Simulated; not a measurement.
# doublet [GeN2H4]+: levels of theory compared

Wanted: a comparison of 6 runs (UHF/STO-3G, UHF/3-21G, UB2PLYP/def2-SVPD, UB3LYP/def2-SVPD, UBLYP/def2-SVPD, USVWN5/def2-SVPD) of doublet [GeN2H4]+. 

Program for the calculation: unnamed code.

43 further runs of the same task are left out: 43 set aside as unsound or not needed. Runs told in other sessions of the task aren't counted.

### Step 1. The molecule

[GeN2H4]+: 7 atoms, total charge +1, spin state doublet. As SMILES of the parent species, `[NH2][Ge][NH2]`. The coordinates come from a PBE0-D4/def2-TZVP relaxation. This is one conformer, not always the lowest. That shape belongs to the parent species and isn't relaxed for this state.

Bond lengths: N1–Ge2 1.827 Å, Ge2–N3 1.827 Å, N1–H4 1.006 Å, N1–H5 1.008 Å, N3–H6 1.008 Å, N3–H7 1.006 Å. Angles: N1–Ge2–N3 97.3°, Ge2–N1–H4 120.9°, Ge2–N1–H5 126.9°, Ge2–N3–H6 126.9°, Ge2–N3–H7 120.9°, H4–N1–H5 112.3°, H6–N3–H7 112.3°.

### Step 2. The energy at UHF/STO-3G (run 1)

Input file input.yaml:

```yaml
crystal:
  periodic: [false, false, false]
  atoms:
    - {symbol: N, position_ang: [-1.179700, 0.092100, -0.683900]}
    - {symbol: Ge, position_ang: [-0.069700, -1.237600, -0.102500]}
    - {symbol: "N", position_ang: [1.194700, -0.165000, 0.665000]}
    - {symbol: H, position_ang: [-2.029900, -0.124000, -1.176400]}
    - {symbol: H, position_ang: [-1.047800, 1.084700, -0.566600]}
    - {symbol: H, position_ang: [1.191600, 0.842500, 0.702200]}
    - {symbol: H, position_ang: [2.002000, -0.560700, 1.116500]}
basis:
  gaussian:
    orbitals: STO-3G
total_charge: 1
magnetization:
  spin_polarized: true
  initial_magnetization: 1
hamiltonian:
  xc: hf
accuracy: high
output:
  orbitals: {seedname: orbitals}
```

On the command line:

```
$ dft run input.yaml --threads 1 --pin off --max-ram 3480MiB --events-out events.jsonl --progress --plain --runs-dir runs
```

Output:

```text
Warning: RAYON_NUM_THREADS=1 ignored (pool sized by the plan → 1); use --threads N
Functional definition: HF
  name "HF"
  exchange = exact_x
  correlation = 0
522 factors; integrals over basis functions are off by at most 4.0e-9 eV
mean field evaluation 1: about -58809.6215 eV, gradient 2.3e1 eV
mean field evaluation 2: about -58809.6992 eV, gradient 2.3e1 eV
mean field evaluation 4: about -58813.4546 eV, gradient 1.4e0 eV
mean field evaluation 8: about -58813.4985 eV, gradient 1.8e-3 eV
mean field evaluation 16: about -58813.8124 eV, gradient 1.5e0 eV
mean field evaluation 32: about -58810.0240 eV, gradient 9.8e0 eV
mean field evaluation 64: about -58809.1958 eV, gradient 2.2e1 eV
mean field evaluation 96: about -58812.4702 eV, gradient 3.7e0 eV
mean field -58813.89017497 eV, -2161.3705984434 hartree, gradient 2.7e-8 eV, S^2 1.063765; 4 other end points of the search recorded, 0 dependent functions left out
reference -58813.89017497 eV, -2161.3705984434 hartree; 25, 24 occupied and 7, 8 virtual orbitals, 522 factors
Total energy: -58813.89017497 eV, -2161.3705984434 hartree
```

Wall time 1.1 s (1 thread of Intel Xeon Platinum 8488C (Sapphire Rapids), shared host).

### Step 3. The energy at UHF/3-21G (run 2)

Input file input.yaml:

```yaml
crystal:
  periodic: [false, false, false]
  atoms:
    - {symbol: N, position_ang: [-1.179700, 0.092100, -0.683900]}
    - {symbol: Ge, position_ang: [-0.069700, -1.237600, -0.102500]}
    - {symbol: N, position_ang: [1.194700, -0.165000, 0.665000]}
    - {symbol: H, position_ang: [-2.029900, -0.124000, -1.176400]}
    - {symbol: H, position_ang: [-1.047800, 1.084700, -0.566600]}
    - {symbol: H, position_ang: [1.191600, 0.842500, 0.702200]}
    - {symbol: H, position_ang: [2.002000, -0.560700, 1.116500]}
basis:
  gaussian:
    orbitals: 3-21G-spherical.json
output: {orbitals: {seedname: orbitals}}
magnetization:
  spin_polarized: true
  initial_magnetization: 1
accuracy: high
hamiltonian:
  xc: hf
total_charge: 1
```

The basis set 3-21G is read from a file made from the Basis Set Exchange's data (not shown).

On the command line:

```
$ dft run input.yaml --threads 1 --pin off --max-ram 3480MiB --events-out events.jsonl --progress --plain --runs-dir runs
```

Output:

```text
Warning: RAYON_NUM_THREADS=1 ignored (pool sized by the plan → 1); use --threads N
[... 4 set-up lines as earlier in the session ...]
961 factors; integrals over basis functions are off by at most 8.8e-9 eV
mean field evaluation 1: about -59197.0454 eV, gradient 4.1e1 eV
mean field evaluation 2: about -59197.1841 eV, gradient 4.1e1 eV
mean field evaluation 4: about -59204.2492 eV, gradient 2.0e0 eV
mean field evaluation 8: about -59204.3374 eV, gradient 2.8e-1 eV
mean field evaluation 16: about -59204.3399 eV, gradient 1.4e-5 eV
mean field evaluation 32: about -59204.0648 eV, gradient 3.4e-1 eV
mean field evaluation 64: about -59204.5173 eV, gradient 2.1e-6 eV
mean field evaluation 96: about -59203.6989 eV, gradient 9.0e0 eV
mean field evaluation 128: about -59204.2958 eV, gradient 2.3e0 eV
mean field evaluation 160: about -59202.6275 eV, gradient 1.1e1 eV
mean field evaluation 192: about -59204.4933 eV, gradient 2.2e-2 eV
mean field evaluation 224: about -59203.9616 eV, gradient 1.7e0 eV
mean field evaluation 256: about -59204.1466 eV, gradient 5.9e-1 eV
mean field -59204.51730536 eV, -2175.7258807086 hartree, gradient 9.5e-9 eV, S^2 0.807721; 3 other end points of the search recorded, 0 dependent functions left out
reference -59204.51730536 eV, -2175.7258807086 hartree; 25, 24 occupied and 23, 24 virtual orbitals, 961 factors
Total energy: -59204.51730536 eV, -2175.7258807086 hartree
```

Run time: 5.1 s. Hardware: 1 thread of Intel Xeon Platinum 8488C (Sapphire Rapids), shared host; peak memory 0.17 GiB.

Runs 3 to 4 aren't shown in full; the table further down has their settings and results.

### Step 4. A single-point energy at UBLYP/def2-SVPD (run 5)

Input file in.yaml:

```yaml
basis:
  gaussian: {orbitals: def2-SVPD}
crystal:
  periodic: [false, false, false]
  atoms:
    - {symbol: N, position_ang: [-1.179700, 0.092100, -0.683900]}
    - {symbol: Ge, position_ang: [-0.069700, -1.237600, -0.102500]}
    - {symbol: "N", position_ang: [1.194700, -0.165000, 0.665000]}
    - {symbol: H, position_ang: [-2.029900, -0.124000, -1.176400]}
    - {symbol: H, position_ang: [-1.047800, 1.084700, -0.566600]}
    - {symbol: H, position_ang: [1.191600, 0.842500, 0.702200]}
    - {symbol: H, position_ang: [2.002000, -0.560700, 1.116500]}
total_charge: 1
magnetization: {spin_polarized: true, initial_magnetization: 1}
hamiltonian: {xc: {name: BLYP}}
accuracy: high
output: {orbitals: {seedname: orbitals}}
```

On the command line:

```
$ dft run in.yaml --threads 1 --pin off --max-ram 3480MiB --events-out events.jsonl --progress --plain --runs-dir runs
```

Output:

```text
Warning: RAYON_NUM_THREADS=1 ignored (pool sized by the plan → 1); use --threads N
Functional definition: BLYP
  name "BLYP"
  parameter beta = 0.0042
  parameter a = 0.04918
  parameter b = 0.132
  parameter c = 0.2533
  parameter d = 0.349
  exchange = b88_x(beta = beta)
  correlation = lyp_c(a = a, b = b, c = c, d = d)
2230 factors; integrals over basis functions are off by at most 4.5e-9 eV
mean field evaluation 1: about -59511.7030 eV, gradient 9.1e1 eV
mean field evaluation 2: about -59346.7132 eV, gradient 1.6e2 eV
mean field evaluation 4: about -59542.7718 eV, gradient 2.7e1 eV
mean field evaluation 8: about -59546.9310 eV, gradient 5.1e0 eV
mean field evaluation 16: about -59547.1584 eV, gradient 9.4e-2 eV
mean field evaluation 32: about -59547.1554 eV, gradient 1.1e-1 eV
mean field -59547.15872570 eV, -2188.3177206555 hartree, gradient 2.1e-8 eV, S^2 0.758422; 3 other end points of the search recorded, 0 dependent functions left out
reference -59547.15877550 eV, -2188.3177224855 hartree; 25, 24 occupied and 85, 86 virtual orbitals, 2230 factors
Total energy: -59547.15877550 eV, -2188.3177224855 hartree
```

Run time: 17 s. Hardware: 1 thread of Intel Xeon Platinum 8488C (Sapphire Rapids), shared host; peak memory 0.38 GiB.

### Step 5. A single-point energy at USVWN5/def2-SVPD (run 6)

Input file molecule.yaml:

```yaml
crystal:
  periodic: [false, false, false]
  atoms:
    - symbol: N
      position_ang: [-1.179700, 0.092100, -0.683900]
    - symbol: Ge
      position_ang: [-0.069700, -1.237600, -0.102500]
    - symbol: N
      position_ang: [1.194700, -0.165000, 0.665000]
    - symbol: H
      position_ang: [-2.029900, -0.124000, -1.176400]
    - symbol: H
      position_ang: [-1.047800, 1.084700, -0.566600]
    - symbol: H
      position_ang: [1.191600, 0.842500, 0.702200]
    - symbol: H
      position_ang: [2.002000, -0.560700, 1.116500]
basis:
  gaussian:
    orbitals: def2-SVPD
accuracy: high
hamiltonian:
  xc: {name: SVWN5}
output: {orbitals: {seedname: orbitals}}
total_charge: 1
magnetization:
  spin_polarized: true
  initial_magnetization: 1
```

On the command line:

```
$ dft run molecule.yaml --threads 1 --pin off --max-ram 3480MiB --events-out events.jsonl --progress --plain --runs-dir runs
```

Output:

```text
Warning: RAYON_NUM_THREADS=1 ignored (pool sized by the plan → 1); use --threads N
Functional definition: SVWN5
  name "SVWN5"
  exchange = slater_x
  correlation = vwn5_c
2230 factors; integrals over basis functions are off by at most 4.5e-9 eV
mean field evaluation 1: about -59402.2779 eV, gradient 9.0e1 eV
mean field evaluation 2: about -59244.2840 eV, gradient 1.6e2 eV
mean field evaluation 4: about -59431.5885 eV, gradient 2.6e1 eV
mean field evaluation 8: about -59434.8365 eV, gradient 1.1e1 eV
mean field evaluation 16: about -59435.8767 eV, gradient 7.0e-2 eV
mean field evaluation 32: about -59435.8803 eV, gradient 1.2e-2 eV
mean field -59435.88026580 eV, -2184.2283126816 hartree, gradient 2.0e-8 eV, S^2 0.753594; 6 other end points of the search recorded, 0 dependent functions left out
reference -59435.88026936 eV, -2184.2283128125 hartree; 25, 24 occupied and 85, 86 virtual orbitals, 2230 factors
Total energy: -59435.88026936 eV, -2184.2283128125 hartree
```

It took 9.9 s on 1 thread of Intel Xeon Platinum 8488C (Sapphire Rapids), shared host; peak memory 0.35 GiB.

### Step 6. All runs side by side

| run | level | frozen core orbitals | energy (Eh) | HOMO energy (eV) | LUMO energy (eV) | ⟨S²⟩ | wall time |
| --- | --- | --- | --- | --- | --- | --- | --- |
| 1 | UHF/STO-3G | – | -2161.370598 | -12.30 | -3.13 | 1.064 | 1.1 s |
| 2 | UHF/3-21G | – | -2175.725881 | -14.87 | -6.20 | 0.808 | 5.1 s |
| 3 | UB2PLYP/def2-SVPD | 11 | -2187.797065 | -13.74 | -9.62 | 0.844 | 52 s |
| 4 | UB3LYP/def2-SVPD | – | -2188.331316 | -12.94 | -11.44 | 0.774 | 24 s |
| 5 | UBLYP/def2-SVPD | – | -2188.317722 | -12.02 | -11.93 | 0.758 | 17 s |
| 6 | USVWN5/def2-SVPD | – | -2184.228313 | -12.33 | – | 0.754 | 9.9 s |

### Step 7. Outcome

```
                                 quantity           value
                      run 6: total energy  -2184.22831 Eh
run 6: HOMO energy (highest over α and β)       -12.33 eV
                              run 6: ⟨S²⟩           0.754
```

**Reading.** Totals of different functionals can't be ranked against each other. In run 1 the basis is minimal, so the values are rough. Spin contamination of the reference: run 1 ⟨S²⟩ = 1.06. All runs together took 1.8 min, the longest 52 s.
